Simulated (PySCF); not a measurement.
# C6H11OP: a tour of settings

Aim: see how C6H11OP (`C=C[P@H](=O)C1CCC1`) answers to the choice of functional, basis, grid and SCF options, and what happens with inputs that are wrong on purpose.

The runs use PySCF 2.14.0, with density-fitted response routines of our own; the level of theory stands in each step. All values are computed, except where a source is named. Atoms count from 0, in the outputs and in this text.

### 1 The molecule as given

19 atoms, charge 0, multiplicity 1; geometry from: GFN2-xTB.

Bonds of the start (Å): C0–C1 1.32, C1–P2 1.81, P2–O3 1.46, P2–C4 1.83, C4–C5 1.54, C5–C6 1.53, C6–C7 1.53, C7–C4 1.54, C0–H8 1.08, C0–H9 1.08, C1–H10 1.08, P2–H11 1.40, C4–H12 1.09, C5–H13 1.09, C5–H14 1.09, C6–H15 1.09, C6–H16 1.09, C7–H17 1.09, C7–H18 1.09.

### 2 Indirect couplings: PBE0/SBKJC-VDZ

Job settings and geometry (Å):

```
{"job": {"kind": "j", "xc": "PBE0", "basis": "SBKJC-VDZ", "scf": {"guess": "1e", "max_cycle": 64}}, "charge": 0, "multiplicity": 1}
C      3.049144     0.839747    -0.036776
C      2.329092    -0.266856    -0.115431
P      0.782179    -0.233088    -1.048410
O      0.501184     1.027459    -1.733772
C     -0.518696    -0.803215     0.113369
C     -1.887949    -0.775562    -0.581355
C     -2.188579     0.554273     0.123309
C     -0.960172     0.353565     1.021218
H      2.709606     1.731288    -0.541645
H      3.977376     0.903158     0.508331
H      2.616208    -1.191148     0.363976
H      0.900574    -1.331048    -1.908244
H     -0.228573    -1.735271     0.598706
H     -2.543872    -1.589415    -0.275902
H     -1.852384    -0.732195    -1.670697
H     -2.074898     1.406061    -0.542185
H     -3.147398     0.615705     0.634205
H     -1.205469     0.040658     2.034926
H     -0.267176     1.195133     1.064080
```

Method: PBE0/SBKJC-VDZ indirect spin-spin coupling, non-relativistic, gas phase.

Launch:

```sh
$ OMP_NUM_THREADS=1 python probes_run.py task.json out
```

The driver reads the jobs from task.json and runs them one after another.

What it wrote:

```text
final grid: 149480 points
cycle   1  E = 72.8333080029  dE =  9.621e+01  |g| = 8.911e+00  |ddm| = 2.878e+02
cycle   2  E = 7.5563998740  dE = -6.528e+01  |g| = 7.260e+00  |ddm| = 2.890e+02
cycle   3  E = -32.0929805724  dE = -3.965e+01  |g| = 7.008e+00  |ddm| = 7.450e+01
cycle   4  E = -48.2415572069  dE = -1.615e+01  |g| = 4.379e+00  |ddm| = 9.037e+01
cycle   5  E = -49.3809267876  dE = -1.139e+00  |g| = 4.788e+00  |ddm| = 8.150e+01
cycle   6  E = -61.7658017021  dE = -1.238e+01  |g| = 1.801e+00  |ddm| = 1.866e+01
cycle   7  E = -62.4732882554  dE = -7.075e-01  |g| = 8.495e-01  |ddm| = 2.926e+00
cycle   8  E = -62.5527369548  dE = -7.945e-02  |g| = 8.301e-01  |ddm| = 3.372e+00
cycle   9  E = -62.6855336692  dE = -1.328e-01  |g| = 3.610e-01  |ddm| = 1.951e+00
cycle  10  E = -62.7196202571  dE = -3.409e-02  |g| = 1.846e-01  |ddm| = 5.596e-01
cycle  11  E = -62.7245759711  dE = -4.956e-03  |g| = 1.753e-01  |ddm| = 7.641e-01
cycle  12  E = -62.7323509987  dE = -7.775e-03  |g| = 2.909e-02  |ddm| = 4.100e-01
cycle  13  E = -62.7325770732  dE = -2.261e-04  |g| = 6.673e-03  |ddm| = 9.190e-02
cycle  14  E = -62.7325897117  dE = -1.264e-05  |g| = 1.362e-03  |ddm| = 1.562e-02
cycle  15  E = -62.7325902605  dE = -5.488e-07  |g| = 3.448e-04  |ddm| = 3.660e-03
cycle  16  E = -62.7325902972  dE = -3.671e-08  |g| = 1.061e-04  |ddm| = 1.033e-03
cycle  17  E = -62.7325903004  dE = -3.168e-09  |g| = 2.909e-05  |ddm| = 2.949e-04
cycle  18  E = -62.7325903006  dE = -2.504e-10  |g| = 5.062e-06  |ddm| = 9.084e-05
converged SCF energy = -62.7325903006

Indirect spin-spin couplings (Hz)
  i      j    bonds     total        FC       PSO       DSO        SD
  0 C    1 C    1     -7.686     0.000    -7.807     0.121         -
  0 C    2 P    2     -0.201     0.000    -0.172     0.017    -0.046
  0 C    3 O    3      0.054    -0.000     0.058    -0.005         -
  0 C    4 C    3     -0.003     0.000     0.005    -0.008         -
  0 C    8 H    1      0.338    -0.009    -0.184     0.531         -
  0 C    9 H    1      0.391    -0.011    -0.114     0.516         -
  0 C   10 H    2     -1.937     0.008    -1.647    -0.297         -
  0 C   11 H    3     -0.165    -0.002    -0.036    -0.128         -
  1 C    2 P    1      0.222     0.000    -0.220     0.242     0.199
  1 C    3 O    2      0.362    -0.000     0.373    -0.011         -
  1 C    4 C    2     -0.049    -0.000    -0.099     0.050         -
  1 C    5 C    3     -0.013     0.000     0.001    -0.014         -
  1 C    7 C    3      0.022     0.000     0.001     0.022         -
  1 C    8 H    2     -1.934     0.005    -1.693    -0.245         -
  1 C    9 H    2     -1.880     0.007    -1.587    -0.299         -
  1 C   10 H    1      0.603     0.009    -0.046     0.641         -
  1 C   11 H    2      0.057     0.000    -0.046     0.103         -
  1 C   12 H    3      0.131    -0.000     0.014     0.118         -
  2 P    3 O    1      0.402     0.000     0.400    -0.172     0.174
  2 P    4 C    1      0.299    -0.000    -0.178     0.270     0.208
  2 P    5 C    2      0.028     0.000    -0.012     0.062    -0.022
  2 P    6 C    3     -0.002     0.000     0.006     0.006    -0.014
  2 P    7 C    2      0.044     0.000    -0.000     0.063    -0.019
  2 P    8 H    3     -0.016     0.000    -0.162     0.132     0.015
  2 P    9 H    3     -0.219     0.000     0.044    -0.296     0.033
  2 P   10 H    2      0.035     0.000     0.022    -0.011     0.024
  2 P   11 H    1      0.714     0.000    -0.359     0.990     0.082
  2 P   12 H    2      0.159    -0.000     0.004     0.101     0.054
  2 P   13 H    3     -0.096     0.000     0.134    -0.227    -0.003
  2 P   14 H    3      0.140    -0.000    -0.160     0.297     0.003
  2 P   16 H    4     -0.163     0.000     0.149    -0.305    -0.007
  2 P   17 H    3     -0.096    -0.000     0.136    -0.230    -0.001
  2 P   18 H    3      0.142    -0.000    -0.169     0.306     0.005
  3 O    4 C    2     -0.059    -0.000    -0.042    -0.017         -
  3 O    5 C    3     -0.050    -0.000    -0.041    -0.009         -
  3 O    7 C    3     -0.046    -0.000    -0.036    -0.010         -
  3 O   10 H    3      0.388     0.001     0.289     0.098         -
  3 O   11 H    2     -0.151     0.005    -0.145    -0.011         -
  3 O   12 H    3      0.288     0.001     0.195     0.092         -
  3 O   14 H    4     -0.155     0.000    -0.074    -0.082         -
  4 C    5 C    1      0.741     0.000     0.548     0.193         -
  4 C    6 C    2     -0.033    -0.000    -0.079     0.045         -
  4 C    7 C    1      0.721     0.000     0.525     0.196         -
  4 C   10 H    3      0.057    -0.000    -0.032     0.089         -
  4 C   11 H    2      0.022    -0.000    -0.127     0.149         -
  4 C   12 H    1      1.183     0.007     0.336     0.840         -
  4 C   13 H    2      0.176     0.001     0.211    -0.036         -
  4 C   14 H    2      0.240     0.001     0.267    -0.029         -
  4 C   15 H    3     -0.079     0.000     0.039    -0.118         -
  4 C   16 H    3     -0.183    -0.000     0.058    -0.241         -
  4 C   17 H    2      0.181     0.002     0.211    -0.031         -
  4 C   18 H    2      0.248     0.001     0.261    -0.013         -
  5 C    6 C    1      0.906     0.000     0.727     0.180         -
  5 C    7 C    2     -0.068     0.000    -0.107     0.039         -
  5 C   11 H    3      0.057    -0.000    -0.002     0.059         -
  5 C   12 H    2      0.146     0.001     0.199    -0.054         -
  5 C   13 H    1      1.131     0.000     0.384     0.747         -
  5 C   14 H    1      1.115     0.008     0.342     0.765         -
  5 C   15 H    2      0.176     0.001     0.216    -0.042         -
  5 C   16 H    2      0.155     0.001     0.242    -0.088         -
  5 C   17 H    3     -0.116    -0.000     0.035    -0.151         -
  5 C   18 H    3     -0.185     0.000     0.050    -0.236         -
  6 C    7 C    1      0.910     0.000     0.729     0.181         -
  6 C   12 H    3     -0.190     0.000     0.054    -0.244         -
  6 C   13 H    2      0.168     0.001     0.235    -0.068         -
  6 C   14 H    2      0.194     0.001     0.253    -0.060         -
  6 C   15 H    1      1.003    -0.001     0.268     0.735         -
  6 C   16 H    1      1.143     0.002     0.411     0.730         -
  6 C   17 H    2      0.170     0.001     0.234    -0.066         -
  6 C   18 H    2      0.193     0.001     0.242    -0.051         -
  7 C   11 H    3     -0.048    -0.001     0.081    -0.128         -
  7 C   12 H    2      0.144     0.001     0.192    -0.049         -
  7 C   13 H    3     -0.118    -0.000     0.032    -0.150         -
  7 C   14 H    3     -0.186     0.000     0.054    -0.240         -
  7 C   15 H    2      0.179     0.001     0.215    -0.037         -
  7 C   16 H    2      0.154     0.001     0.238    -0.085         -
  7 C   17 H    1      1.140    -0.001     0.384     0.758         -
  7 C   18 H    1      1.121     0.009     0.329     0.783         -
  8 H    9 H    2     -4.304    -3.123     0.836    -2.017         -
  8 H   10 H    3     11.800    13.566     0.030    -1.796         -
  8 H   11 H    4     -1.880    -1.502     0.116    -0.494         -
  8 H   12 H    5     -0.321     0.032     0.211    -0.563         -
  8 H   13 H    6     -0.302     0.013     0.253    -0.567         -
  8 H   14 H    6     -0.200     0.030     0.107    -0.337         -
  8 H   16 H    7     -0.216     0.009     0.190    -0.415         -
  8 H   17 H    6     -0.251    -0.036     0.150    -0.365         -
  8 H   18 H    6      0.423     0.044    -0.365     0.743         -
  9 H   10 H    3      8.592     9.596    -0.331    -0.672         -
  9 H   11 H    4     -1.306    -0.828     0.233    -0.711         -
  9 H   12 H    5     -0.251     0.027     0.145    -0.423         -
  9 H   13 H    6     -0.239     0.067     0.234    -0.540         -
  9 H   14 H    6     -0.255     0.076     0.203    -0.535         -
  9 H   15 H    7     -0.275    -0.009     0.135    -0.400         -
  9 H   16 H    7     -0.273     0.009     0.216    -0.499         -
  9 H   17 H    6     -0.252    -0.036     0.126    -0.342         -
 10 H   11 H    3      0.353     0.374     0.030    -0.050         -
 10 H   12 H    4      0.570     0.152    -0.328     0.747         -
 10 H   13 H    5     -0.181    -0.008     0.221    -0.394         -
 10 H   14 H    5     -0.236    -0.010     0.224    -0.450         -
 10 H   15 H    6     -0.311     0.003     0.253    -0.567         -
 10 H   16 H    6     -0.293    -0.009     0.297    -0.581         -
 11 H   12 H    3     -0.070    -0.138    -0.044     0.112         -
 11 H   13 H    4     -0.526    -0.343     0.165    -0.348         -
 11 H   14 H    4      0.235    -0.079    -0.373     0.687         -
 11 H   15 H    5     -0.261     0.013     0.147    -0.421         -
 11 H   16 H    5     -0.390    -0.013     0.373    -0.751         -
 11 H   17 H    4      0.503     0.854     0.408    -0.759         -
 12 H   13 H    3      6.940     7.038    -0.080    -0.018         -
 12 H   14 H    3      1.760     2.320     0.516    -1.075         -
 12 H   15 H    4     -1.529    -0.754     0.566    -1.341         -
 12 H   16 H    4      0.538     1.142     0.393    -0.997         -
 12 H   17 H    3      6.942     7.039    -0.090    -0.008         -
 12 H   18 H    3      1.760     2.314     0.489    -1.043         -
 13 H   14 H    2    -11.446   -10.814     0.714    -1.346         -
 13 H   15 H    3      5.884     6.678     0.643    -1.437         -
 13 H   16 H    3      7.146     7.338    -0.094    -0.098         -
 13 H   17 H    4     -0.659    -0.322     0.023    -0.359         -
 13 H   18 H    4     -1.608    -0.841     0.572    -1.339         -
 14 H   15 H    3      7.476     7.558    -0.204     0.121         -
 14 H   16 H    3      1.837     2.476     0.518    -1.157         -
 14 H   17 H    4     -1.605    -0.833     0.582    -1.354         -
 14 H   18 H    4      0.761     1.382     0.358    -0.978         -
 15 H   16 H    2    -11.530   -10.834     0.728    -1.425         -
 15 H   17 H    3      5.894     6.685     0.634    -1.425         -
 15 H   18 H    3      7.550     7.619    -0.229     0.160         -
 16 H   17 H    3      7.151     7.342    -0.100    -0.091         -
 16 H   18 H    3      1.897     2.524     0.502    -1.129         -
 17 H   18 H    2    -11.622   -11.020     0.679    -1.281         -
```

Wall time 8.6 s (1 thread of AMD EPYC 9R45, shared host).

The run ended normally, but its values are not to be used for the molecule: the basis SBKJC-VDZ leaves the core to a potential or lacks core functions, which properties at the nuclei need.

### 3 NMR shieldings: PBE0/pcSseg-1

Same as in step 2 but for these lines:

```diff
@@ -1,2 +1,2 @@
-{"job": {"kind": "j", "xc": "PBE0", "basis": "SBKJC-VDZ", "scf": {"guess": "1e", "max_cycle": 64}}, "charge": 0, "multiplicity": 1}
+{"job": {"kind": "nmr", "xc": "PBE0", "basis": "pcSseg-1", "pop": true, "scf": {"level_shift": 2.0, "max_cycle": 53}}, "charge": 0, "multiplicity": 1}
 C      3.049144     0.839747    -0.036776
```

Method: GIAO PBE0/pcSseg-1 NMR shielding, non-relativistic, gas phase.

What it wrote:

```text
final grid: 149480 points
cycle   1  E = -650.7399794664  dE =  1.633e+00  |g| = 1.370e+00  |ddm| = 3.788e+00
cycle   2  E = -651.1208668039  dE = -3.809e-01  |g| = 5.384e-01  |ddm| = 6.811e-01
cycle   3  E = -651.1895382201  dE = -6.867e-02  |g| = 3.333e-01  |ddm| = 3.189e-01
cycle   4  E = -651.2170548484  dE = -2.752e-02  |g| = 2.366e-01  |ddm| = 2.277e-01
cycle   5  E = -651.2314181821  dE = -1.436e-02  |g| = 1.719e-01  |ddm| = 1.765e-01
cycle   6  E = -651.2389939043  dE = -7.576e-03  |g| = 1.276e-01  |ddm| = 1.414e-01
cycle   7  E = -651.2431574330  dE = -4.164e-03  |g| = 9.798e-02  |ddm| = 1.101e-01
cycle   8  E = -651.2455333576  dE = -2.376e-03  |g| = 7.765e-02  |ddm| = 8.685e-02
cycle   9  E = -651.2469909140  dE = -1.458e-03  |g| = 6.130e-02  |ddm| = 6.947e-02
cycle  10  E = -651.2479178462  dE = -9.269e-04  |g| = 4.771e-02  |ddm| = 5.615e-02
[... 33 cycles left out ...]
cycle  44  E = -651.2495285713  dE = -1.533e-08  |g| = 2.311e-04  |ddm| = 1.476e-04
cycle  45  E = -651.2495285832  dE = -1.191e-08  |g| = 2.026e-04  |ddm| = 1.282e-04
cycle  46  E = -651.2495285924  dE = -9.216e-09  |g| = 1.779e-04  |ddm| = 1.120e-04
cycle  47  E = -651.2495285996  dE = -7.178e-09  |g| = 1.569e-04  |ddm| = 9.690e-05
cycle  48  E = -651.2495286053  dE = -5.651e-09  |g| = 1.376e-04  |ddm| = 8.502e-05
cycle  49  E = -651.2495286096  dE = -4.381e-09  |g| = 1.209e-04  |ddm| = 7.474e-05
cycle  50  E = -651.2495286130  dE = -3.398e-09  |g| = 1.066e-04  |ddm| = 6.515e-05
cycle  51  E = -651.2495286157  dE = -2.669e-09  |g| = 9.380e-05  |ddm| = 5.720e-05
cycle  52  E = -651.2495286178  dE = -2.091e-09  |g| = 8.231e-05  |ddm| = 5.001e-05
cycle  53  E = -651.2495286194  dE = -1.620e-09  |g| = 7.290e-05  |ddm| = 4.383e-05
SCF not converged, last energy = -651.2495286194
```

Wall time 33 s (1 thread of AMD EPYC 9R45, shared host); peak memory 0.79 GiB.

**What went wrong.** The energy still falls at cycle 53 (gradient 7.3e-05): so large a level shift slows each step until the cap is reached. The remedy is to lower it to 0.1 to 0.3, or drop it. Numbers printed on the way are no properties of the molecule.

(Continued in part 2 of 2.)
